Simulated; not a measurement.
This script drives the program through its Python package.

The script, `ip_c2h4f2si.py`:
```python
"""Vertical ionisation energy and electron affinity of C2H4F2Si."""

import dft as az

params = {
    "basis_set": "def2-SVPD",
    "xc": "pbe",
}


def total_energy(molecule, charge=0, unpaired=0):
    calc = molecule.calculation().basis(gaussian=params["basis_set"]).functional(params["xc"])
    if charge:
        calc = calc.charge(charge)
    if unpaired:
        calc = calc.spin("collinear", total=unpaired)
    report = calc.run(threads=1, backend="cpu").report
    if report["published_state_doubts"]:
        print("  doubts:", report["published_state_doubts"])
    return report["free_energy_ev"]

geometry_ang = [
    ("F", (-0.0272, -0.6574, 2.0111)),
    ("C", (0.0437, 0.2148, 0.8864)),
    ("C", (1.0167, -0.2179, -0.107)),
    ("Si", (-1.1057, 0.0935, -0.385)),
    ("F", (-1.1052, 1.2681, -1.4758)),
    ("H", (0.1872, 1.2313, 1.2865)),
    ("H", (1.407, 0.4687, -0.86)),
    ("H", (1.1315, -1.2514, -0.3678)),
    ("H", (-1.4594, -1.1959, -1.0057)),
]
system = az.Crystal.molecule()
for symbol, xyz in geometry_ang:
    system = system.atom(symbol, xyz)

# total-energy differences at one geometry
parent = total_energy(system, 0, 0)
cation = total_energy(system, 1, 1)
print(f"E(N)   = {parent:.5f} eV")
print(f"E(N-1) = {cation:.5f} eV  (1 unpaired)")
print(f"vertical ionisation energy {cation - parent:.3f} eV")
anion = total_energy(system, -1, 1)
print(f"E(N+1) = {anion:.5f} eV  (1 unpaired)")
print(f"vertical electron affinity {parent - anion:.3f} eV" + ("" if anion < parent else " (unbound in this basis)"))
print(f"fundamental gap IP - EA = {cation + anion - 2 * parent:.3f} eV")
```

It is started by `python ip_c2h4f2si.py`. How long does it take on 1 thread of Arm Neoverse V1, on a shared host, and how much memory does it need?

It took about 22 s, with a peak of 0.29 GiB, for 3 runs of the engine.

`python ip_c2h4f2si.py` gives:
```text
E(N)   = -15429.46571 eV
E(N-1) = -15421.03725 eV  (1 unpaired)
vertical ionisation energy 8.428 eV
E(N+1) = -15429.50402 eV  (1 unpaired)
vertical electron affinity 0.038 eV
fundamental gap IP - EA = 8.390 eV
```

At this unrelaxed geometry removing an electron costs 8.43 eV and adding one releases 0.04 eV.

Total energies depend on the basis set; only differences at equal settings carry meaning. The geometry is a force-field or estimated start, not a minimum of this method, and the basis set is short of its limit. All parts are taken at fixed geometry, without zero-point energy. At an unrelaxed start these energies can be a whole eV from those at the minimum, and a small affinity can change sign.

(Lines on the test bed's own set-up are left out of the output.)
